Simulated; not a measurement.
# CsGa: one candidate of a structure search, part 2 of 2

Where does this trial cell of CsGa go when cell and atoms are let free?

DFT PBE, scalar-relativistic, plane waves, PAW.

## (4) Full relaxation

The end of the coarse run is made exact in the group found at a tolerance of 0.06 Å and reduced to its primitive cell.

Input file input.yaml:

```yaml
crystal:
  lattice:
    - [3.8609870291, 0.0, 0.0]
    - [0.0, 3.8609870291, 0.0]
    - [0.0, 0.0, 11.5687207075]
  atoms:
    - { symbol: Cs, position: [0.0, 0.5, 0.2229074781] }
    - { symbol: Cs, position: [0.5, 0.0, 0.7770925219] }
    - { symbol: Ga, position: [0.0, 0.5, 0.5429740182] }
    - { symbol: Ga, position: [0.5, 0.0, 0.4570259818] }
basis:
  ecutwfc: 420
kpoints:
  mp_grid: { grid: [12, 12, 4] }
hamiltonian:
  xc: pbe
scf:
  occupations: { method: gaussian, width: 0.1 }
output:
  forces: true
  stress: true
  eigenvalues: true
  write_density: true
  write_potential: true
  elf: true
  volumetric_format: npy
relax:
  adjacent_minimum: "off"
  f_tol: 0.01
  max_steps: 80
  cell: { stress_tol: 0.05 }
```

Run with:

```
$ dft run input.yaml --threads 1 --pin off --max-ram 2048MiB --backend cpu --events-out ev --progress --plain --runs-dir out
```

What it wrote:

```text
Warning: RAYON_NUM_THREADS=1 ignored (pool sized by the plan → 1); use --threads N
Engine: dft, aarch64-unknown-linux-gnu
Pseudopotentials: kind: paw
Pseudopotential: Cs, paw, valence charge 9, recommended cutoff 420 eV (normal), Cs.paw
Pseudopotential: Ga, paw, valence charge 13, recommended cutoff 420 eV (normal), Ga.paw
Functional definition: PBE
  parameter kappa = 0.804
  parameter beta = 0.06672455060314922
  exchange = pbe_x(kappa = kappa, mu = beta*pi^2/3)
  correlation = pbe_c(beta = beta)
Crystal: 4 atoms, lattice volume = 172.457 Å³
Basis set: ecut = 420 eV, 3407 PW (Γ), exchange–correlation on 54×54×160 points (8 copies of the dense FFT grid, shifted against one another)
Bands: 27, of which v1, the nominal top of the filled ones, is band 22 counted from 1 (21 counted from 0)
Symmetry: 16 space group operations
Space group: P4/nmm (ITA 129), of the structure as read, at distance tolerance 5.6e-5 Å
k-points: 84 of 576
Non-local potential: Cs, projectors of the file, l = 0: 3, l = 1: 2, l = 2: 2, l = 3: 2
Non-local potential: Ga, projectors of the file, l = 0: 2, l = 1: 2, l = 2: 3, l = 3: 1
PAW form: soft (Blöchl's): semilocal exchange-correlation on the pseudo side does not see the compensation charge
PAW one-centre angular grid: Cs, 194 points (default); XC on 64 Gauss nodes
PAW one-centre angular grid: Ga, 590 points (default); XC on 64 Gauss nodes
Initial density: superposition of atomic densities (neutral atoms: chi_scale 0, normalization atom), corrected by the library's trained network
Initial wavefunctions: pseudopotential atomic-orbital guess
Functional: x = pbe(κ = 0.804, μ = 0.2195149727645171), c = pbe(β = 0.06672455060314922)
SCF iter   1: F=—  HF=-18907.053369 eV  |F-HF|=—  |Δ(HF+E_count)|=         —  Δρ=2.23e-3  dr2=1.04e-1  ethr=1.77e-3  ⟨swp⟩=7.9  Hψ=10736  notcnv=0
preconditioner: auto → Kerker (q_TF=auto, 2.173 Å⁻¹)  [metal: Δε(μ)=0.001 eV  Ē_g=12.499 eV  σ=0.100 eV  W_gap=0.01  n_scr=28 (ndim 8)  ℏωp=17.9 eV  f_vac=0.000  D(μ)=3.32/eV (n_scr^D=18)]
SCF iter   2: F=—  HF=-18907.049854 eV  |F-HF|=—  |Δ(HF+E_count)|=   3.51e-3  Δρ=1.44e-3  dr2=3.56e-2  ethr=2.35e-4  ⟨swp⟩=1.0  Hψ=2946  notcnv=0
SCF iter   3: F=—  HF=-18907.049594 eV  |F-HF|=—  |Δ(HF+E_count)|=   2.61e-4  Δρ=1.18e-3  dr2=8.51e-3  ethr=8.09e-5  ⟨swp⟩=2.0  Hψ=3147  notcnv=0
SCF iter   4: F=—  HF=-18907.047879 eV  |F-HF|=—  |Δ(HF+E_count)|=   1.72e-3  Δρ=3.51e-4  dr2=1.33e-3  ethr=1.93e-5  ⟨swp⟩=2.0  Hψ=3451  notcnv=0
SCF iter   5: F=—  HF=-18907.047883 eV  |F-HF|=—  |Δ(HF+E_count)|=   4.78e-6  Δρ=1.69e-4  dr2=2.32e-4  ethr=3.03e-6  ⟨swp⟩=1.9  Hψ=2762  notcnv=0
SCF iter   6: F=—  HF=-18907.047867 eV  |F-HF|=—  |Δ(HF+E_count)|=   1.66e-5  Δρ=8.83e-5  dr2=6.65e-5  ethr=5.28e-7  ⟨swp⟩=2.0  Hψ=3266  notcnv=0
SCF iter   7: F=—  HF=-18907.047862 eV  |F-HF|=—  |Δ(HF+E_count)|=   4.63e-6  Δρ=2.95e-5  dr2=5.56e-6  ethr=1.51e-7  ⟨swp⟩=1.9  Hψ=2632  notcnv=0  defer=1
SCF iter   8: F=—  HF=-18907.047862 eV  |F-HF|=—  |Δ(HF+E_count)|=   2.02e-7  Δρ=7.11e-6  dr2=2.14e-7  ethr=1.26e-8  ⟨swp⟩=2.7  Hψ=4116  notcnv=0  defer=1
SCF iter   9: F=—  HF=-18907.047862 eV  |F-HF|=—  |Δ(HF+E_count)|=   1.24e-7  Δρ=3.01e-6  dr2=1.04e-7  ethr=2.27e-10  ⟨swp⟩=11.3  Hψ=16087  notcnv=0
SCF iter  10: F=-18907.047862 eV  HF=-18907.047862 eV  |F-HF|=1.56e-10  |Δ(HF+E_count)|=  3.93e-10  Δρ=9.76e-7  dr2=3.88e-9  ethr=2.27e-10  ⟨swp⟩=7.8  Hψ=12681  notcnv=0
SCF 1 converged in 10 iterations: F = -18907.047862 eV  dr2 = 3.88e-9
relax step   1: F+E_penalty+E_count = -18907.04786201 eV  Δ(F+E_penalty+E_count) = +0.000e0 eV  max|allowed force component| = 3.771e-2 eV/Å  Δτ_max = 0.0000 Å  P = +0.289 GPa  Ω = 172.457 Å³  (10 SCF iters, dr2 threshold 1.00e-7 eV, accepted)
Crystal: 4 atoms, lattice volume = 173.454 Å³
Basis set: ecut = 420 eV, 3423 PW (Γ), exchange–correlation on 54×54×160 points (8 copies of the dense FFT grid, shifted against one another)
Initial density: handed on by an earlier stage of this run
Initial wavefunctions: those handed on with the density
iter 1 solved again at ethr=1.59e-6 eV; its pass at ethr=3.10e-3 eV (dr2=6.98e-4 eV) is discarded
SCF iter   1: F=—  HF=-18907.050702 eV  |F-HF|=—  |Δ(HF+E_count)|=         —  Δρ=3.33e-4  dr2=7.95e-4  ethr=1.59e-6  ⟨swp⟩=2.1  Hψ=12325  notcnv=0
preconditioner: auto → LDOS  [metal: Δε(μ)=0.015 eV  Ē_g=12.442 eV  σ=0.100 eV  W_gap=0.09  n_scr=26 (ndim 8)  ℏωp=17.8 eV  f_vac=0.080  D(μ)=3.42/eV (n_scr^D=18)  β→1.0]
SCF iter   2: F=—  HF=-18907.050605 eV  |F-HF|=—  |Δ(HF+E_count)|=   9.74e-5  Δρ=2.38e-4  dr2=1.87e-4  ethr=1.59e-6  ⟨swp⟩=2.0  Hψ=3964  notcnv=0
SCF iter   3: F=—  HF=-18907.050567 eV  |F-HF|=—  |Δ(HF+E_count)|=   3.78e-5  Δρ=9.33e-5  dr2=1.36e-5  ethr=4.25e-7  ⟨swp⟩=2.0  Hψ=3948  notcnv=0
SCF iter   4: F=—  HF=-18907.050557 eV  |F-HF|=—  |Δ(HF+E_count)|=   9.70e-6  Δρ=2.72e-5  dr2=3.47e-6  ethr=3.09e-8  ⟨swp⟩=2.0  Hψ=3938  notcnv=0
SCF iter   5: F=-18907.050557 eV  HF=-18907.050557 eV  |F-HF|=1.48e-7  |Δ(HF+E_count)|=   5.40e-7  Δρ=7.83e-6  dr2=2.52e-7  ethr=6.49e-10  ⟨swp⟩=7.1  Hψ=16285  notcnv=0
SCF 2 converged in 5 iterations: F = -18907.050557 eV  dr2 = 2.52e-7
relax step   2: F+E_penalty+E_count = -18907.05055677 eV  Δ(F+E_penalty+E_count) = -2.695e-3 eV  max|allowed force component| = 1.790e-2 eV/Å  Δτ_max = 0.0128 Å  P = +0.195 GPa  Ω = 173.454 Å³  energy of the carried Pulay correction = -5.799e-5 eV  (5 SCF iters, dr2 threshold 2.85e-7 eV, accepted)
Crystal: 4 atoms, lattice volume = 177.177 Å³
Basis set: ecut = 420 eV, 3519 PW (Γ), exchange–correlation on 54×54×160 points (8 copies of the dense FFT grid, shifted against one another)
iter 1 solved again at ethr=8.54e-5 eV; its pass at ethr=3.10e-3 eV (dr2=3.76e-2 eV) is discarded
SCF iter   1: F=—  HF=-18907.057365 eV  |F-HF|=—  |Δ(HF+E_count)|=         —  Δρ=1.14e-3  dr2=3.76e-2  ethr=8.54e-5  ⟨swp⟩=1.0  Hψ=12877  notcnv=0
preconditioner: auto → LDOS  [metal: Δε(μ)=0.021 eV  Ē_g=12.473 eV  σ=0.100 eV  W_gap=0.12  n_scr=26 (ndim 8)  ℏωp=17.6 eV  f_vac=0.073  D(μ)=3.60/eV (n_scr^D=18)  β→1.0]
SCF iter   2: F=—  HF=-18907.054256 eV  |F-HF|=—  |Δ(HF+E_count)|=   3.11e-3  Δρ=7.56e-4  dr2=1.67e-3  ethr=8.54e-5  ⟨swp⟩=2.1  Hψ=2732  notcnv=0
SCF iter   3: F=—  HF=-18907.054146 eV  |F-HF|=—  |Δ(HF+E_count)|=   1.11e-4  Δρ=5.49e-4  dr2=6.58e-4  ethr=3.79e-6  ⟨swp⟩=2.0  Hψ=3955  notcnv=0
SCF iter   4: F=—  HF=-18907.053783 eV  |F-HF|=—  |Δ(HF+E_count)|=   3.62e-4  Δρ=1.29e-4  dr2=8.52e-5  ethr=1.50e-6  ⟨swp⟩=2.0  Hψ=3657  notcnv=0
SCF iter   5: F=—  HF=-18907.053769 eV  |F-HF|=—  |Δ(HF+E_count)|=   1.42e-5  Δρ=3.16e-5  dr2=2.67e-6  ethr=1.94e-7  ⟨swp⟩=2.0  Hψ=3936  notcnv=0
SCF iter   6: F=—  HF=-18907.053769 eV  |F-HF|=—  |Δ(HF+E_count)|=   4.65e-8  Δρ=6.51e-6  dr2=1.71e-7  ethr=6.06e-9  ⟨swp⟩=2.0  Hψ=3987  notcnv=0
SCF iter   7: F=-18907.053769 eV  HF=-18907.053769 eV  |F-HF|=9.84e-9  |Δ(HF+E_count)|=   9.52e-8  Δρ=1.43e-6  dr2=1.85e-8  ethr=3.45e-10  ⟨swp⟩=10.4  Hψ=16213  notcnv=0
SCF 3 converged in 7 iterations: F = -18907.053769 eV  dr2 = 1.85e-8
relax step   3: F+E_penalty+E_count = -18907.05376921 eV  Δ(F+E_penalty+E_count) = -3.212e-3 eV  max|allowed force component| = 1.210e-2 eV/Å  Δτ_max = 0.0060 Å  P = +0.014 GPa  Ω = 177.177 Å³  energy of the carried Pulay correction = -2.716e-4 eV  (7 SCF iters, dr2 threshold 1.52e-7 eV, accepted)
Crystal: 4 atoms, lattice volume = 177.687 Å³
Basis set: ecut = 420 eV, 3535 PW (Γ), exchange–correlation on 54×54×160 points (8 copies of the dense FFT grid, shifted against one another)
iter 1 solved again at ethr=1.02e-6 eV; its pass at ethr=3.10e-3 eV (dr2=4.50e-4 eV) is discarded
SCF iter   1: F=—  HF=-18907.053925 eV  |F-HF|=—  |Δ(HF+E_count)|=         —  Δρ=2.55e-4  dr2=4.37e-4  ethr=1.02e-6  ⟨swp⟩=2.0  Hψ=12057  notcnv=0
preconditioner: auto → LDOS  [metal: Δε(μ)=0.030 eV  Ē_g=12.426 eV  σ=0.100 eV  W_gap=0.17  n_scr=26 (ndim 8)  ℏωp=17.6 eV  f_vac=0.070  D(μ)=3.56/eV (n_scr^D=18)  β→1.0]
SCF iter   2: F=—  HF=-18907.053878 eV  |F-HF|=—  |Δ(HF+E_count)|=   4.70e-5  Δρ=1.09e-4  dr2=3.73e-5  ethr=9.93e-7  ⟨swp⟩=2.6  Hψ=3781  notcnv=0
SCF iter   3: F=—  HF=-18907.053874 eV  |F-HF|=—  |Δ(HF+E_count)|=   3.80e-6  Δρ=6.25e-5  dr2=5.37e-6  ethr=8.48e-8  ⟨swp⟩=2.0  Hψ=3954  notcnv=0
SCF iter   4: F=—  HF=-18907.053867 eV  |F-HF|=—  |Δ(HF+E_count)|=   6.64e-6  Δρ=1.14e-5  dr2=3.78e-7  ethr=1.22e-8  ⟨swp⟩=2.0  Hψ=3942  notcnv=0
SCF iter   5: F=—  HF=-18907.053867 eV  |F-HF|=—  |Δ(HF+E_count)|=   7.47e-8  Δρ=4.21e-6  dr2=1.13e-7  ethr=8.59e-10  ⟨swp⟩=2.3  Hψ=3828  notcnv=0
SCF iter   6: F=-18907.053867 eV  HF=-18907.053867 eV  |F-HF|=3.39e-9  |Δ(HF+E_count)|=   5.95e-9  Δρ=9.54e-7  dr2=7.60e-9  ethr=2.08e-11  ⟨swp⟩=6.8  Hψ=14959  notcnv=0
SCF 4 converged in 6 iterations: F = -18907.053867 eV  dr2 = 7.60e-9
relax step   4: F+E_penalty+E_count = -18907.05386723 eV  Δ(F+E_penalty+E_count) = -9.802e-5 eV  max|allowed force component| = 4.607e-3 eV/Å  Δτ_max = 0.0055 Å  P = -0.002 GPa  Ω = 177.687 Å³  energy of the carried Pulay correction = -3.005e-4 eV  (6 SCF iters, dr2 threshold 9.15e-9 eV, accepted)
Initial wavefunctions: pseudopotential atomic-orbital guess (no wavefunctions were taken with the density)
iter 1 solved again at ethr=4.15e-6 eV; its pass at ethr=3.10e-3 eV (dr2=1.83e-3 eV) is discarded
SCF iter   1: F=—  HF=-18907.051666 eV  |F-HF|=—  |Δ(HF+E_count)|=         —  Δρ=2.83e-4  dr2=1.29e-5  ethr=4.15e-6  ⟨swp⟩=2.6  Hψ=15594  notcnv=0
eigensolver tolerance schedule: the retry pair's looser diagonalisation over-reported the residual by 140.23 of it (diagonalisation noise at 0.23 of the residual, at the tolerance the schedule requests for it); recorded, not acted on — ethr = c·dr2/N_el stays at c = 1.0e-1
preconditioner: auto → LDOS  [metal: Δε(μ)=0.004 eV  Ē_g=12.418 eV  σ=0.100 eV  W_gap=0.02  n_scr=26 (ndim 8)  ℏωp=17.6 eV  f_vac=0.068  D(μ)=3.55/eV (n_scr^D=18)  β→1.0]
SCF iter   2: F=—  HF=-18907.054153 eV  |F-HF|=—  |Δ(HF+E_count)|=   2.49e-3  Δρ=2.44e-5  dr2=6.70e-6  ethr=2.94e-8  ⟨swp⟩=2.1  Hψ=4032  notcnv=0
SCF iter   3: F=—  HF=-18907.054145 eV  |F-HF|=—  |Δ(HF+E_count)|=   7.82e-6  Δρ=1.56e-5  dr2=1.84e-6  ethr=1.52e-8  ⟨swp⟩=2.0  Hψ=3108  notcnv=0
SCF iter   4: F=—  HF=-18907.054143 eV  |F-HF|=—  |Δ(HF+E_count)|=   2.40e-6  Δρ=1.37e-5  dr2=5.43e-7  ethr=4.19e-9  ⟨swp⟩=2.0  Hψ=3117  notcnv=0
SCF iter   5: F=—  HF=-18907.054146 eV  |F-HF|=—  |Δ(HF+E_count)|=   3.68e-6  Δρ=1.46e-6  dr2=2.12e-9  ethr=1.23e-9  ⟨swp⟩=2.7  Hψ=3927  notcnv=0
SCF iter   6: F=—  HF=-18907.054146 eV  |F-HF|=—  |Δ(HF+E_count)|=   1.43e-8  Δρ=3.29e-7  dr2=3.36e-10  ethr=4.82e-12  ⟨swp⟩=2.0  Hψ=3982  notcnv=0
SCF iter   7: F=—  HF=-18907.054146 eV  |F-HF|=—  |Δ(HF+E_count)|=  4.98e-10  Δρ=1.28e-7  dr2=3.23e-10  ethr=1.00e-12  ⟨swp⟩=2.0  Hψ=3119  notcnv=0
SCF iter   8: F=-18907.054146 eV  HF=-18907.054146 eV  |F-HF|=3.64e-11  |Δ(HF+E_count)|=  1.46e-11  Δρ=4.51e-8  dr2=3.80e-11  ethr=1.00e-12  ⟨swp⟩=5.0  Hψ=10043  notcnv=0
SCF 5 converged in 8 iterations: F = -18907.054146 eV  dr2 = 3.80e-11
relax step   5: F+E_penalty+E_count = -18907.05414650 eV  Δ(F+E_penalty+E_count) = -2.793e-4 eV  max|allowed force component| = 4.660e-3 eV/Å  Δτ_max = 0.0000 Å  P = -0.003 GPa  Ω = 177.687 Å³  stress off target by 4.28e-3 GPa  SCF on the basis re-selected at this cell (its energy is not comparable with the rows above)  (8 SCF iters)
basis re-selected at this cell: Δ(F+E_penalty+E_count) = -2.793e-4 eV, ΔP = -0.001 GPa vs the last step (what re-selecting the basis moved, of the pressure what is left beyond the Pulay correction that the steps carried, after the strain that the cell walked since its last selection, with what the two solves' SCF thresholds leave and, on support functions, any second-order correction that the steps lacked; it is no measure of the basis error at this ecutwfc). This SCF's stress stands 4.28e-3 GPa from its target on what of the cell is left free (relax.cell.stress_tol is 5.00e-2 GPa) and its largest allowed force component is 4.66e-3 eV/Å (relax.f_tol is 1.00e-2 eV/Å): within both
SCF converged after 8 iterations
Free energy (F): -18907.054146 eV
Harris-Foulkes:  -18907.054146 eV  (|F-HF|=3.64e-11)
Internal energy: -18907.036396 eV  (E = F + TS)
E sigma→0 (E₀):  -18907.045271 eV
Entropy (-TS):   -0.017751 eV (-4.438 meV/atom)
Fermi energy:    5.605930 eV
--- Per-component energies (eV) ---
  E_band       = -287.924226
  E_kinetic    = 512.247020
  E_local      = -7847.648494  (includes V_loc(G=0)·N_el)
  E_nonlocal   = 903.602949
  E_hartree    = 3680.715436
  E_xc         = -485.616266
  E_vxc        = -366.786770  (∫ρ·V_xc dr)
  E_paw        = -14103.324230  (= ΣΔE_a)
  E_vpaw       = -850.770065  (= ΣTr[D̂ρ^β])
  E_aug_tail   = -0.000239  (compensation charges beyond the density's cutoff)
  E_ewald      = -1567.012572
  E_smearing   = -0.017751  (= −TS)
  E_closure    = 0.000000  (closes the sum)
  Σ components = -18907.054146   (vs F -18907.054146, Δ=0.00e0)
--- Forces (eV/Å), atoms counted from 1 ---
  atom   1  Cs     0.00000000     0.00000000    -0.00068226
  atom   2  Cs     0.00000000     0.00000000     0.00068226
  atom   3  Ga     0.00000000     0.00000000    -0.00465991
  atom   4  Ga     0.00000000     0.00000000     0.00465991
  max |Σ_I F_I| component: 2.17e-19 eV/Å
--- Stress (GPa, compression-positive) ---
       -0.004283       0.000000       0.000000
        0.000000      -0.004283       0.000000
        0.000000       0.000000       0.000313
  P = ⅓ Tr σ = -0.0028 GPa (-0.028 kbar)
--- Band table (eV; the first three rows and the last of 84) ---
  k-point 0: bands = ["-17.9105", "-17.9084", "-9.1777", "-9.1401", "-9.0657", "-9.0534", "-9.0498", "-9.0498", "-9.0386", "-9.0386", "-8.9667", "-8.9077", "-4.9274", "-4.7389", "-4.1991", "-4.1991", "-4.1934", "-4.1934", "-2.2848", "2.5120", "4.4486", "6.2130", "6.2214", "6.7126", "6.7126", "6.8190", "7.2178"]
  k-point 1: bands = ["-17.9104", "-17.9085", "-9.1777", "-9.1401", "-9.0657", "-9.0534", "-9.0498", "-9.0498", "-9.0386", "-9.0386", "-8.9666", "-8.9077", "-4.9059", "-4.7643", "-4.1983", "-4.1983", "-4.1941", "-4.1941", "-2.2761", "2.4676", "4.6150", "5.6049", "6.6761", "6.7143", "6.7143", "7.0278", "7.2330"]
  k-point 2: bands = ["-17.9102", "-17.9087", "-9.1777", "-9.1401", "-9.0657", "-9.0534", "-9.0498", "-9.0498", "-9.0386", "-9.0386", "-8.9666", "-8.9077", "-4.8711", "-4.8029", "-4.1972", "-4.1972", "-4.1953", "-4.1953", "-2.2673", "2.4258", "4.9413", "5.1488", "6.7159", "6.7159", "6.7511", "7.2589", "7.2969"]
  k-point 83: bands = ["-17.6769", "-17.6769", "-9.0978", "-9.0978", "-9.0580", "-9.0580", "-9.0485", "-9.0485", "-9.0185", "-9.0185", "-9.0161", "-9.0161", "-5.1909", "-5.1909", "-5.1869", "-5.1869", "-4.4067", "-4.4067", "1.2348", "1.2348", "3.4218", "3.4218", "5.3731", "5.3731", "7.0610", "7.0610", "8.0357"]
--- Relaxed structure (4 steps of the walk, 4 accepted, 1 SCFs on fresh bases) ---
  F+E_penalty+E_count = -18907.05414650 eV   max|allowed force component| = 4.660e-3 eV/Å   (the final SCF, on the basis selected at the relaxed cell)
  cell:  # Å, volume = 177.6869 Å³
    - [3.9255314110145396, -1.0019346999234797e-33, 0.0]
    - [-1.0019346999234797e-33, 3.9255314110145396, 0.0]
    - [0.0, 0.0, 11.530774831045685]
  atoms:
    - { symbol: Cs, position: [3.1176126885943135e-36, 0.5, 0.2211703607961522] }
    - { symbol: Cs, position: [0.5, 1.8267261847231554e-37, 0.7788296392038477] }
    - { symbol: Ga, position: [-2.7279111025200403e-36, 0.5, 0.5422675187218946] }
    - { symbol: Ga, position: [0.5, -9.377194414912625e-37, 0.45773248127810534] }
```

Run time: 2.3 min. Hardware: 1 thread of Arm Neoverse V2, shared host; peak memory 0.61 GiB.

The steps of the relaxation:

| step | energy from step 1 (eV/cell) | largest force component (eV/Å) | pressure (GPa) | volume (Å³) |
| --- | --- | --- | --- | --- |
| 1 | 0.0000 | 0.0377 | 0.29 | 172.46 |
| 2 | -0.0027 | 0.0179 | 0.19 | 173.45 |
| 3 | -0.0059 | 0.0121 | 0.01 | 177.18 |
| 4 | -0.0060 | 0.0046 | 0.00 | 177.69 |
| 5 | -0.0063 | 0.0047 | 0.00 | 177.69 |

Step 1 is the start. Step 5 repeats the geometry before it on a plane-wave basis chosen anew for that cell, so its energy need not be comparable with the rows above.

|  | before | after | change |
| --- | --- | --- | --- |
| a (Å) | 3.861 | 3.926 | +1.7 % |
| b (Å) | 3.861 | 3.926 | +1.7 % |
| c (Å) | 11.569 | 11.531 | -0.3 % |
| volume (Å³/atom) | 43.11 | 44.42 | +3.0 % |
| shortest distance (Å) | 2.906 | 2.942 | +1.3 % |
| space group (0.01 Å) | P4/nmm | P4/nmm | same |

The run keeps the 16 symmetry operations of the start, so it could not have lowered the symmetry.

Density in a lattice plane of the grid's cell (edges 3.93 and 11.53 Å, at 0.000 of the third edge), which holds Cs and Ga.

Values in e/Å³, 12 rows by 6 columns:
```
0.01 0.02 0.06 0.09 0.06 0.02
0.03 0.16 0.90 1.06 0.90 0.16
0.04 0.23 1.09 0.49 1.09 0.23
0.03 0.05 0.15 0.28 0.15 0.05
0.06 0.06 0.08 0.09 0.08 0.06
0.08 0.13 0.65 4.82 0.65 0.13
0.06 0.12 0.70 6.52 0.70 0.12
0.03 0.04 0.09 0.11 0.09 0.04
0.04 0.03 0.03 0.03 0.03 0.03
0.03 0.02 0.02 0.02 0.02 0.02
0.01 0.01 0.01 0.01 0.01 0.01
0.01 0.01 0.01 0.01 0.01 0.01
```
Columns run along the first of these edges and rows up along the second, over one cell in 6 and 12 even steps from the bottom left corner. Atoms in the plane (fractional): Cs at (0.50, 0.78), Ga at (0.50, 0.46).

ELF in the same plane.

Values, 12 rows by 6 columns:
```
0.05 0.06 0.23 0.40 0.23 0.06
0.02 0.55 0.88 0.70 0.88 0.55
0.02 0.62 0.82 0.17 0.82 0.62
0.06 0.06 0.36 0.60 0.36 0.06
0.18 0.21 0.30 0.32 0.30 0.21
0.19 0.33 0.27 0.12 0.27 0.33
0.18 0.39 0.30 0.12 0.30 0.39
0.06 0.20 0.59 0.67 0.59 0.20
0.02 0.03 0.13 0.33 0.13 0.03
0.02 0.03 0.06 0.16 0.06 0.03
0.05 0.08 0.20 0.33 0.20 0.08
0.30 0.26 0.17 0.14 0.17 0.26
```
Columns run along the first of these edges and rows up along the second, over one cell in 6 and 12 even steps from the bottom left corner. Atoms in the plane (fractional): Cs at (0.50, 0.78), Ga at (0.50, 0.46).

Both are smooth fields of the valence electrons: close to the nuclei they are not physical.

Outside the cores ELF peaks at 0.69 beside Ga, off the lines to its neighbours, 1.5 Å from Ga.

## (5) What came out

This closing draws on all 2 parts. Changes of volume or cell count from the first structure of part 1.

```
                              quantity                                                                       value
symmetry at the end (tolerance 0.05 Å)                                                space group P4/nmm (No. 129)
                     conventional cell  a = 3.926 Å, b = 3.926 Å, c = 11.531 Å, α = 90.00°, β = 90.00°, γ = 90.00°
                                volume                                                               44.42 Å³/atom
              energy over the elements                                                               +0.13 eV/atom
                       gap on the mesh                                                                none (metal)
```

What this shows: The space group P4/nmm (No. 129) is kept, and the volume per atom shrinks by 35.1 % from the first guess. The formation energy is positive, so the separate elements lie lower. No finished test with a distortion of lower symmetry is shown, so the end may be a saddle point.
